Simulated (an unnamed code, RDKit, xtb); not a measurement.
**C4H9BO3: which of the isomers drawn lies lowest?**

Which of a sample of isomers of C4H9BO3 is the most stable in the gas at 298.15 K, and what are its properties? The sample is small against all isomers, and the most stable one of this formula need not be in it.

The funnel: GFN2-xTB relaxations, single points with a density functional, relaxations at r2SCAN-D4/def2-SVP, harmonic vibrations (at GFN2-xTB), and a last energy at a higher level. All values are calculated.

## Step 1: Possible bonding patterns

Isomers were taken from a list of plausible structures; this is a sample, not all of them. That gives 14 candidates.

```
label                 SMILES     spin
 c035      CC[C@@H]1COB(O)O1  singlet
 c045       COB1OC[C@H](C)O1  singlet
 c050          C=C(CB(O)O)OC  singlet
 c153             COB1OCCCO1  singlet
 c280             CCOB1OCCO1  singlet
 c467        CO[C@@H]1CCOBO1  singlet
 c703        C/C=C(/OC)B(O)O  singlet
 c736  CO[C@@H]1C[C@H]1B(O)O  singlet
 c746           COB(O)OC1CC1  singlet
 c781      OB(O)[C@@H]1CCOC1  singlet
 c892            CCB(O)OCC=O  singlet
 c919          CC(=O)CCB(O)O  singlet
 c964          CO/C=C\CB(O)O  singlet
 c984        C/C=C(/CO)B(O)O  singlet
```

Candidates are built by distance geometry, with a force field where one applies, in up to four conformers (letters a to d).

## Step 2: First filter: tight binding

All 53 starts are relaxed the same way. One of them, c781d (taken from a list of plausible isomers, embedded by distance geometry and UFF), in full:

The input, start.xyz:

```xyz
17
c781d
C     -0.903530     0.573808     0.823743
C      0.183044    -0.449513     1.053586
C      0.227953    -1.267924    -0.252182
C     -1.731361    -0.139117    -0.300774
B     -0.276487     1.955562     0.268895
O     -0.557660     3.149352     1.039032
O      0.506394     2.014108    -0.916622
O     -0.904942    -1.014207    -1.005278
H      0.181602     3.241478     1.670489
H      1.437573     1.891957    -0.657430
H     -1.450486     0.774052     1.703605
H     -0.163931    -1.120013     1.865946
H      1.196146    -0.013648     1.347463
H      0.335781    -2.342088    -0.005147
H      1.159997    -0.953912    -0.806104
H     -2.536861    -0.692830     0.218188
H     -2.203772     0.590720    -0.954383
```

Launch:

```
xtb start.xyz --gfn 2 --opt
```

Output (excerpt; [...] marks lines left out):

```text
* xtb version 6.7.1
[...]
          :  # basis functions                  41          :
[...]
          :  # electrons                        46          :
[...]
          :  Hamiltonian                  GFN2-xTB          :
[...]
          :  net charge                          0          :
          :  unpaired electrons                  0          :
[...]
   *** convergence criteria satisfied after 11 iterations ***
[...]
   *** GEOMETRY OPTIMIZATION CONVERGED AFTER 94 ITERATIONS ***
[...]
   *** convergence criteria satisfied after 3 iterations ***
[...]
         ::                     SUMMARY                     ::
         :::::::::::::::::::::::::::::::::::::::::::::::::::::
         :: total energy             -26.668144719762 Eh    ::
         :: gradient norm              0.000435106196 Eh/a0 ::
         :: HOMO-LUMO gap              5.740545826688 eV    ::
         ::.................................................::
         :: SCC energy               -26.908094984366 Eh    ::
         :: -> isotropic ES            0.095863069199 Eh    ::
         :: -> anisotropic ES          0.004761180237 Eh    ::
         :: -> anisotropic XC          0.001317923962 Eh    ::
         :: -> dispersion             -0.010496372045 Eh    ::
         :: repulsion energy           0.239950264604 Eh    ::
         :: add. restraining           0.000000000000 Eh    ::
         :: total charge              -0.000000000000 e     ::
         :::::::::::::::::::::::::::::::::::::::::::::::::::::
[...]
        23        2.0000           -0.3762127             -10.2373 (HOMO)
        24                         -0.1652516              -4.4967 (LUMO)
[...]
     #   Z          covCN         q      C6AA      α(0)
     1   6          3.788    -0.109    22.599     6.771
     2   6          3.832    -0.068    21.769     6.638
     3   6          3.738     0.078    19.353     6.277
     4   6          3.755     0.081    19.290     6.262
     5   5          2.473     0.442    17.360     7.370
     6   8          1.593    -0.475    22.388     6.385
     7   8          1.593    -0.473    22.365     6.382
     8   8          1.701    -0.322    19.375     5.943
     9   1          0.806     0.298     0.728     1.340
    10   1          0.806     0.297     0.731     1.343
    11   1          0.924     0.044     2.392     2.419
    12   1          0.925     0.035     2.518     2.481
    13   1          0.925     0.047     2.359     2.402
    14   1          0.924     0.033     2.545     2.495
[...]
     #   Z sym  total        # sym  WBO       # sym  WBO       # sym  WBO
 ---------------------------------------------------------------------------
     1   6      3.982 --     2      0.993     4      0.978    11      0.970
                             5      0.958
     2   6      3.996 --     3      0.997     1      0.993    12      0.981
                            13      0.980
     3   6      3.957 --     2      0.997     8      0.980    14      0.974
                            15      0.973
     4   6      3.959 --     8      0.982     1      0.978    16      0.973
                            17      0.970
     5   5      3.368 --     6      1.178     7      1.176     1      0.958
     6   8      2.155 --     5      1.178     9      0.885
     7   8      2.155 --     5      1.176    10      0.885
     8   8      2.059 --     4      0.982     3      0.980
     9   1      0.911 --     6      0.885
[...]
molecular dipole:
                 x           y           z       tot (Debye)
 q only:        0.640       1.203       0.323
   full:        0.832       1.643       0.347       4.764
molecular quadrupole (traceless):
[...]
          | TOTAL ENERGY              -26.668144719762 Eh   |
          | GRADIENT NORM               0.000435106196 Eh/α |
          | HOMO-LUMO GAP               5.740545826688 eV   |
           -------------------------------------------------
[...]
```

## Step 3: What the search left

53 of the 53 relaxations converged; 13 ended on a minimum already found. 40 distinct structures remain, the lowest 22 here:

```csv
label,start,SMILES after,spin,energy (kcal/mol)
c035b,drawn,CC[C@@H]1COB(O)O1,singlet,0.0
c035a,drawn,CC[C@@H]1COB(O)O1,singlet,0.1
c035d,drawn,CC[C@@H]1COB(O)O1,singlet,0.6
c045d,drawn,COB1OC[C@H](C)O1,singlet,6.5
c045b,drawn,COB1OC[C@H](C)O1,singlet,6.5
c153c,drawn,COB1OCCCO1,singlet,7.0
c280b,drawn,CCOB1OCCO1,singlet,7.8
c280a,drawn,CCOB1OCCO1,singlet,7.9
c467d,drawn,CO[C@@H]1CCOBO1,singlet,22.3
c467c,drawn,CO[C@@H]1CCOBO1,singlet,23.3
c746a,drawn,COB(O)OC1CC1,singlet,23.8
c746d,drawn,COB(O)OC1CC1,singlet,23.8
c746c,drawn,COB(O)OC1CC1,singlet,24.6
c746b,drawn,COB(O)OC1CC1,singlet,28.1
c781d,drawn,OB(O)[C@@H]1CCOC1,singlet,32.3
c781a,drawn,OB(O)[C@@H]1CCOC1,singlet,32.4
c781c,drawn,OB(O)[C@@H]1CCOC1,singlet,32.4
c781b,drawn,OB(O)[C@@H]1CCOC1,singlet,32.4
c919b,drawn,CC(=O)CCB(O)O,singlet,34.1
c919a,drawn,CC(=O)CCB(O)O,singlet,37.3
c919d,drawn,CC(=O)CCB(O)O,singlet,38.0
c984c,drawn,C/C=C(/CO)B(O)O,singlet,49.9
```

## Step 4: Screening with a density functional

A choice of the minima (the low ones first, few conformers of a pattern, up to a cap) and the lowest that fell apart get a single point at r2SCAN-D4/def2-SVP on the tight-binding geometry, and one at HF/STO-3G for comparison. The lowest singlets are also tried as triplets at the same geometry (label ending in t). Within 30 kcal/mol but not screened, among others: c035d, c746c, c746b. The first, c035b:

The input, input.yaml:

```yaml
crystal:
  periodic: [false, false, false]
  atoms:
    - {symbol: C, position_ang: [1.077742, -2.004640, -0.356761]}
    - {symbol: C, position_ang: [0.501260, -0.601025, -0.225839]}
    - {symbol: C, position_ang: [-0.281205, -0.418781, 1.075629]}
    - {symbol: C, position_ang: [-1.646173, -1.157796, 1.089674]}
    - {symbol: B, position_ang: [-1.971467, 1.068204, 1.356915]}
    - {symbol: O, position_ang: [-2.618457, -0.151074, 1.270142]}
    - {symbol: O, position_ang: [-2.597023, 2.244140, 1.522118]}
    - {symbol: O, position_ang: [-0.614150, 0.947675, 1.259683]}
    - {symbol: H, position_ang: [0.289071, -2.753035, -0.344353]}
    - {symbol: H, position_ang: [1.759813, -2.213667, 0.463682]}
    - {symbol: H, position_ang: [1.625451, -2.097646, -1.290703]}
    - {symbol: H, position_ang: [1.307175, 0.134172, -0.232833]}
    - {symbol: H, position_ang: [-0.158768, -0.379903, -1.067022]}
    - {symbol: H, position_ang: [0.343187, -0.725800, 1.924859]}
    - {symbol: H, position_ang: [-1.723324, -1.876419, 1.910459]}
    - {symbol: H, position_ang: [-1.842492, -1.667544, 0.141066]}
    - {symbol: H, position_ang: [-3.548894, 2.170589, 1.574079]}
basis:
  gaussian: {orbitals: def2-SVP}
hamiltonian: {xc: {name: r2SCAN}, dispersion: d4}
scf: {lower_state_search: off}
```

Launch:

```
dft run input.yaml --threads 4 --pin off --max-ram 7830MiB --events-out events.jsonl --progress --plain --runs-dir runs
```

Output (excerpt; [...] marks lines left out):

```text
Warning: RAYON_NUM_THREADS=4 ignored (pool sized by the plan → 4); use --threads N
Functional definition: r2SCAN
  name "r2SCAN"
[...]
1737 factors; their error is unknown
[...]
mean field -11101.82695969 eV, -407.9846156800 hartree, gradient 4.7e-6 eV, S^2 0.000000; 0 other end points of the search recorded, 0 dependent functions left out
reference -11101.82697154 eV, -407.9846161156 hartree; 31, 31 occupied and 126, 126 virtual orbitals, 1737 factors
Total energy: -11101.92644836 eV, -407.9882718212 hartree
Checks for a lower state left out: stability, starts, cluster_reference, orbital_swaps, neighbouring_geometries, increment
```

Wall time 2.2 s (4 threads of Arm Neoverse V1, shared host); peak memory 0.21 GiB.

Relative energies in kcal/mol, each column from its lowest structure that stays in one piece:

```
 label             SMILES     spin  GFN2-xTB  HF/STO-3G  r2SCAN-D4/def2-SVP
 c035a  CC[C@@H]1COB(O)O1  singlet       0.1        0.0                 0.0
 c035b  CC[C@@H]1COB(O)O1  singlet       0.0        0.5                 0.6
 c153c         COB1OCCCO1  singlet       7.0        3.4                11.0
 c045d   COB1OC[C@H](C)O1  singlet       6.5        1.0                12.0
 c045b   COB1OC[C@H](C)O1  singlet       6.5        1.0                12.0
 c280b         CCOB1OCCO1  singlet       7.8        1.3                13.1
 c280a         CCOB1OCCO1  singlet       7.9        1.2                13.1
 c746a       COB(O)OC1CC1  singlet      23.8       48.5                28.5
 c746d       COB(O)OC1CC1  singlet      23.8       48.3                28.6
 c467d    CO[C@@H]1CCOBO1  singlet      22.3       35.2                44.8
 c467c    CO[C@@H]1CCOBO1  singlet      23.3       36.4                46.0
c035at  CC[C@@H]1COB(O)O1  triplet         –          –               172.6
c153ct         COB1OCCCO1  triplet         –          –               185.1
```

Measured from c035a, GFN2-xTB misplaces c467c by 23 kcal/mol against r2SCAN-D4/def2-SVP, so minima dropped on its energies alone could hide the lowest isomer.

## Step 5: Relaxing the best candidates

4 candidates are relaxed at r2SCAN-D4/def2-SVP (chosen among the lowest in one piece, one conformer a pattern). The first, c035a:

The input, input.yaml:

```yaml
crystal:
  periodic: [false, false, false]
  atoms:
    - {symbol: C, position_ang: [-1.852544, 0.319848, 1.650773]}
    - {symbol: C, position_ang: [-1.538511, 0.442539, 0.164920]}
    - {symbol: C, position_ang: [-0.267220, -0.324686, -0.202853]}
    - {symbol: C, position_ang: [0.096522, -0.208061, -1.708139]}
    - {symbol: B, position_ang: [-0.260072, -2.377746, -1.165586]}
    - {symbol: O, position_ang: [0.068087, -1.527184, -2.206601]}
    - {symbol: O, position_ang: [-0.379870, -3.709218, -1.291489]}
    - {symbol: O, position_ang: [-0.443270, -1.715206, 0.014062]}
    - {symbol: H, position_ang: [-1.939066, -0.729012, 1.920153]}
    - {symbol: H, position_ang: [-1.058325, 0.765249, 2.245484]}
    - {symbol: H, position_ang: [-2.786762, 0.824287, 1.884548]}
    - {symbol: H, position_ang: [-2.366118, 0.037061, -0.420362]}
    - {symbol: H, position_ang: [-1.399224, 1.490829, -0.107653]}
    - {symbol: H, position_ang: [0.562310, 0.007584, 0.434322]}
    - {symbol: H, position_ang: [1.095642, 0.209220, -1.864106]}
    - {symbol: H, position_ang: [-0.636367, 0.393046, -2.255803]}
    - {symbol: H, position_ang: [-0.214597, -4.024938, -2.179348]}
basis:
  gaussian:
    orbitals: def2-SVP
hamiltonian:
  xc: {name: r2SCAN}
  dispersion: d4
scf:
  lower_state_search: "off"
relax:
  f_tol: 0.006
```

Launch:

```
dft run input.yaml --threads 4 --pin off --max-ram 7830MiB --events-out events.jsonl --progress --plain --runs-dir runs
```

Output (excerpt; [...] marks lines left out):

```text
Warning: RAYON_NUM_THREADS=4 ignored (pool sized by the plan → 4); use --threads N
[...]
Functional definition: r2SCAN
  name "r2SCAN"
[...]
1737 factors; their error is unknown
[...]
mean field -11101.85267550 eV, -407.9855607185 hartree, gradient 3.1e-6 eV, S^2 0.000000; 0 other end points of the search recorded, 0 dependent functions left out
[...]
reference -11101.85268747 eV, -407.9855611583 hartree; 31, 31 occupied and 126, 126 virtual orbitals, 1737 factors
relax step   1: F+E_penalty+E_count = -11101.95205868 eV  Δ(F+E_penalty+E_count) = +0.000e0 eV  max|allowed force component| = 6.335e-1 eV/Å  Δτ_max = 0.0000 Å  (20 SCF iters, accepted)
[...]
relax step   5: F+E_penalty+E_count = -11102.00110681 eV  Δ(F+E_penalty+E_count) = -4.566e-4 eV  max|allowed force component| = 2.263e-2 eV/Å  Δτ_max = 0.0160 Å  (22 SCF iters, accepted)
[...]
Atom 8 at    -2.107252    -0.697191     1.888003 Å, force     0.000097     0.000672     0.000103 eV/Å
Atom 9 at    -1.005341     0.630242     2.320987 Å, force    -0.000437    -0.000266    -0.000327 eV/Å
Atom 10 at    -2.711225     0.980096     1.952127 Å, force     0.000430    -0.000392     0.000437 eV/Å
Atom 11 at    -2.368488     0.274644    -0.434431 Å, force     0.000472     0.000122     0.000005 eV/Å
Atom 12 at    -1.227610     1.566480    -0.019382 Å, force     0.000166    -0.000184    -0.000163 eV/Å
Atom 13 at     0.540272    -0.153951     0.402463 Å, force    -0.000153     0.000505     0.000041 eV/Å
Atom 14 at     0.922402     0.375655    -1.898875 Å, force     0.000637     0.000029     0.000209 eV/Å
Atom 15 at    -0.809035     0.192264    -2.312350 Å, force     0.000247     0.000140    -0.000159 eV/Å
Atom 16 at     0.039546    -4.051126    -2.165023 Å, force     0.000172     0.000065    -0.000056 eV/Å
Dipole moment:     0.091024     0.394761    -0.206173 e Å
Checks for a lower state left out: stability, starts, cluster_reference, orbital_swaps, neighbouring_geometries, increment
```

Wall time 43 s (4 threads of Arm Neoverse V1, shared host); peak memory 0.22 GiB.

Energy change by step (eV): 0.0000, -0.0403, -0.0474, -0.0486, -0.0490, -0.0492, -0.0494, -0.0499, -0.0506, -0.0482, -0.0511, -0.0547, -0.0553, -0.0557, -0.0559, -0.0560, -0.0560.

After the run. Some bond lengths: C1–C2 1.523 Å, C2–C3 1.517 Å, C3–C4 1.546 Å, C4–O6 1.425 Å, B5–O6 1.379 Å, B5–O7 1.354 Å, C3–O8 1.434 Å, B5–O8 1.372 Å, C1–H9 1.100 Å, C1–H10 1.102 Å, C1–H11 1.101 Å, C2–H12 1.105 Å, C2–H13 1.106 Å, C3–H14 1.109 Å, C4–H15 1.102 Å, C4–H16 1.107 Å. Some angles: C1–C2–C3 113.0°, C2–C3–C4 114.4°, C2–C3–O8 110.9°, C4–C3–O8 104.0°, C3–C4–O6 105.2°, C4–O6–B5 106.9°, O6–B5–O7 123.9°, O6–B5–O8 113.7°, O7–B5–O8 122.4°, C3–O8–B5 107.4°.

## Step 6: After refinement

```csv
label,spin,r2SCAN-D4/def2-SVP (kcal/mol),"r2SCAN-D4/def2-SVP, relaxed (kcal/mol)",time
c035a,singlet,0.0,0.0,43 s
c153c,singlet,11.0,11.4,61 s
c045d,singlet,12.0,12.1,53 s
c280b,singlet,13.1,13.2,36 s
```

c035a: Some bond lengths: C1–C2 1.523 Å, C2–C3 1.517 Å, C3–C4 1.546 Å, C4–O6 1.425 Å, B5–O6 1.379 Å, B5–O7 1.354 Å, C3–O8 1.434 Å, B5–O8 1.372 Å, C1–H9 1.100 Å, C1–H10 1.102 Å, C1–H11 1.101 Å, C2–H12 1.105 Å, C2–H13 1.106 Å, C3–H14 1.109 Å, C4–H15 1.102 Å, C4–H16 1.107 Å. Some angles: C1–C2–C3 113.0°, C2–C3–C4 114.4°, C2–C3–O8 110.9°, C4–C3–O8 104.0°, C3–C4–O6 105.2°, C4–O6–B5 106.9°, O6–B5–O7 123.9°, O6–B5–O8 113.7°, O7–B5–O8 122.4°, C3–O8–B5 107.4°.

c153c: Some bond lengths: C2–C3 1.520 Å, C3–C4 1.521 Å, C1–O6 1.411 Å, B5–O6 1.360 Å, C2–O7 1.420 Å, B5–O7 1.374 Å, C4–O8 1.417 Å, B5–O8 1.369 Å, C1–H9 1.100 Å, C1–H10 1.104 Å, C1–H11 1.104 Å, C2–H12 1.102 Å, C2–H13 1.107 Å, C3–H14 1.103 Å, C3–H15 1.105 Å, C4–H16 1.108 Å. Some angles: C2–C3–C4 109.5°, C3–C2–O7 111.1°, C3–C4–O8 111.3°, C1–O6–B5 119.8°, O6–B5–O7 119.3°, O6–B5–O8 117.3°, O7–B5–O8 123.4°, C2–O7–B5 119.8°, C4–O8–B5 119.6°, C2–C3–H14 110.4°.

c045d: Some bond lengths: C2–C3 1.546 Å, C3–C4 1.512 Å, C1–O6 1.414 Å, B5–O6 1.349 Å, C2–O7 1.424 Å, B5–O7 1.381 Å, C3–O8 1.433 Å, B5–O8 1.374 Å, C1–H9 1.101 Å, C1–H10 1.102 Å, C1–H11 1.101 Å, C2–H12 1.102 Å, C2–H13 1.107 Å, C3–H14 1.108 Å, C4–H15 1.102 Å, C4–H16 1.100 Å. Some angles: C2–C3–C4 114.5°, C2–C3–O8 103.8°, C4–C3–O8 110.9°, C3–C2–O7 105.1°, C1–O6–B5 121.1°, O6–B5–O7 124.5°, O6–B5–O8 122.0°, O7–B5–O8 113.5°, C2–O7–B5 106.7°, C3–O8–B5 107.3°.

c280b: Some bond lengths: C1–C2 1.516 Å, C3–C4 1.543 Å, C2–O6 1.426 Å, B5–O6 1.349 Å, C3–O7 1.424 Å, B5–O7 1.375 Å, C4–O8 1.426 Å, B5–O8 1.381 Å, C1–H9 1.101 Å, C1–H10 1.101 Å, C1–H11 1.102 Å, C2–H12 1.102 Å, C2–H13 1.104 Å, C3–H14 1.102 Å, C3–H15 1.106 Å, C4–H16 1.105 Å. Some angles: C1–C2–O6 111.3°, C3–C4–O8 104.4°, C4–C3–O7 104.7°, C2–O6–B5 119.5°, O6–B5–O7 122.4°, O6–B5–O8 124.2°, O7–B5–O8 113.4°, C3–O7–B5 107.0°, C4–O8–B5 106.9°, C1–C2–H12 110.7°.

## Step 7: Are they minima? Harmonic frequencies

The lowest few in one piece go on as finalists (c280b drops out). In this search the thermal terms come from GFN2-xTB at its own nearest minimum. The first, c035a:

The input, start.xyz:

```xyz
17
c035a
C     -1.852321     0.351184     1.672858
C     -1.497416     0.516964     0.201367
C     -0.343111    -0.365829    -0.233491
C      0.025884    -0.242051    -1.730029
B     -0.232359    -2.413243    -1.189303
O      0.263699    -1.576977    -2.167689
O     -0.286117    -3.761096    -1.304666
O     -0.670913    -1.752452    -0.070243
H     -2.107252    -0.697191     1.888003
H     -1.005341     0.630242     2.320987
H     -2.711225     0.980096     1.952127
H     -2.368488     0.274644    -0.434431
H     -1.227610     1.566480    -0.019382
H      0.540272    -0.153951     0.402463
H      0.922402     0.375655    -1.898875
H     -0.809035     0.192264    -2.312350
H      0.039546    -4.051126    -2.165023
```

Launch:

```
xtb start.xyz --gfn 2 --ohess tight
```

Output (excerpt; [...] marks lines left out):

```text
* xtb version 6.7.1
[...]
          :  # basis functions                  41          :
[...]
          :  # electrons                        46          :
[...]
          :  Hamiltonian                  GFN2-xTB          :
[...]
          :  net charge                          0          :
          :  unpaired electrons                  0          :
[...]
   *** convergence criteria satisfied after 11 iterations ***
[...]
   *** GEOMETRY OPTIMIZATION CONVERGED AFTER 16 ITERATIONS ***
[...]
   *** convergence criteria satisfied after 3 iterations ***
[...]
         ::                     SUMMARY                     ::
         :::::::::::::::::::::::::::::::::::::::::::::::::::::
         :: total energy             -26.719550462596 Eh    ::
         :: gradient norm              0.000379155275 Eh/a0 ::
         :: HOMO-LUMO gap              7.826173202731 eV    ::
         ::.................................................::
         :: SCC energy               -26.962227385007 Eh    ::
         :: -> isotropic ES            0.101330191013 Eh    ::
         :: -> anisotropic ES         -0.000864281514 Eh    ::
         :: -> anisotropic XC          0.002596522986 Eh    ::
         :: -> dispersion             -0.010165472525 Eh    ::
         :: repulsion energy           0.242676922411 Eh    ::
         :: add. restraining           0.000000000000 Eh    ::
         :: total charge               0.000000000000 e     ::
         :::::::::::::::::::::::::::::::::::::::::::::::::::::
[...]
        23        2.0000           -0.4115158             -11.1979 (HOMO)
        24                         -0.1239094              -3.3717 (LUMO)
[...]
molecular dipole:
                 x           y           z       tot (Debye)
 q only:       -0.044       0.601      -0.206
   full:        0.066       0.720      -0.436       2.147
molecular quadrupole (traceless):
[...]
          | TOTAL ENERGY              -26.719550462598 Eh   |
          | TOTAL ENTHALPY            -26.573110423726 Eh   |
          | TOTAL FREE ENERGY         -26.615379479855 Eh   |
          | GRADIENT NORM               0.000379003103 Eh/α |
[...]
```

## Step 8: Zero-point energy and free-energy terms

As xtb prints them, at 298.15 K, with its own treatment of low modes:

```csv
label,SMILES,spin,lowest mode (cm⁻¹),zero-point (kcal/mol),G − E (kcal/mol)
c035a,CC[C@@H]1COB(O)O1,singlet,61,86.1,65.4
c153c,COB1OCCCO1,singlet,17i,85.7,64.7
c045d,COB1OC[C@H](C)O1,singlet,39,85.3,64.1
```

c153c keeps an imaginary mode, a small one that points to a nearly free motion; the harmonic terms are rough for it.

(Continued in part 2 of 2.)
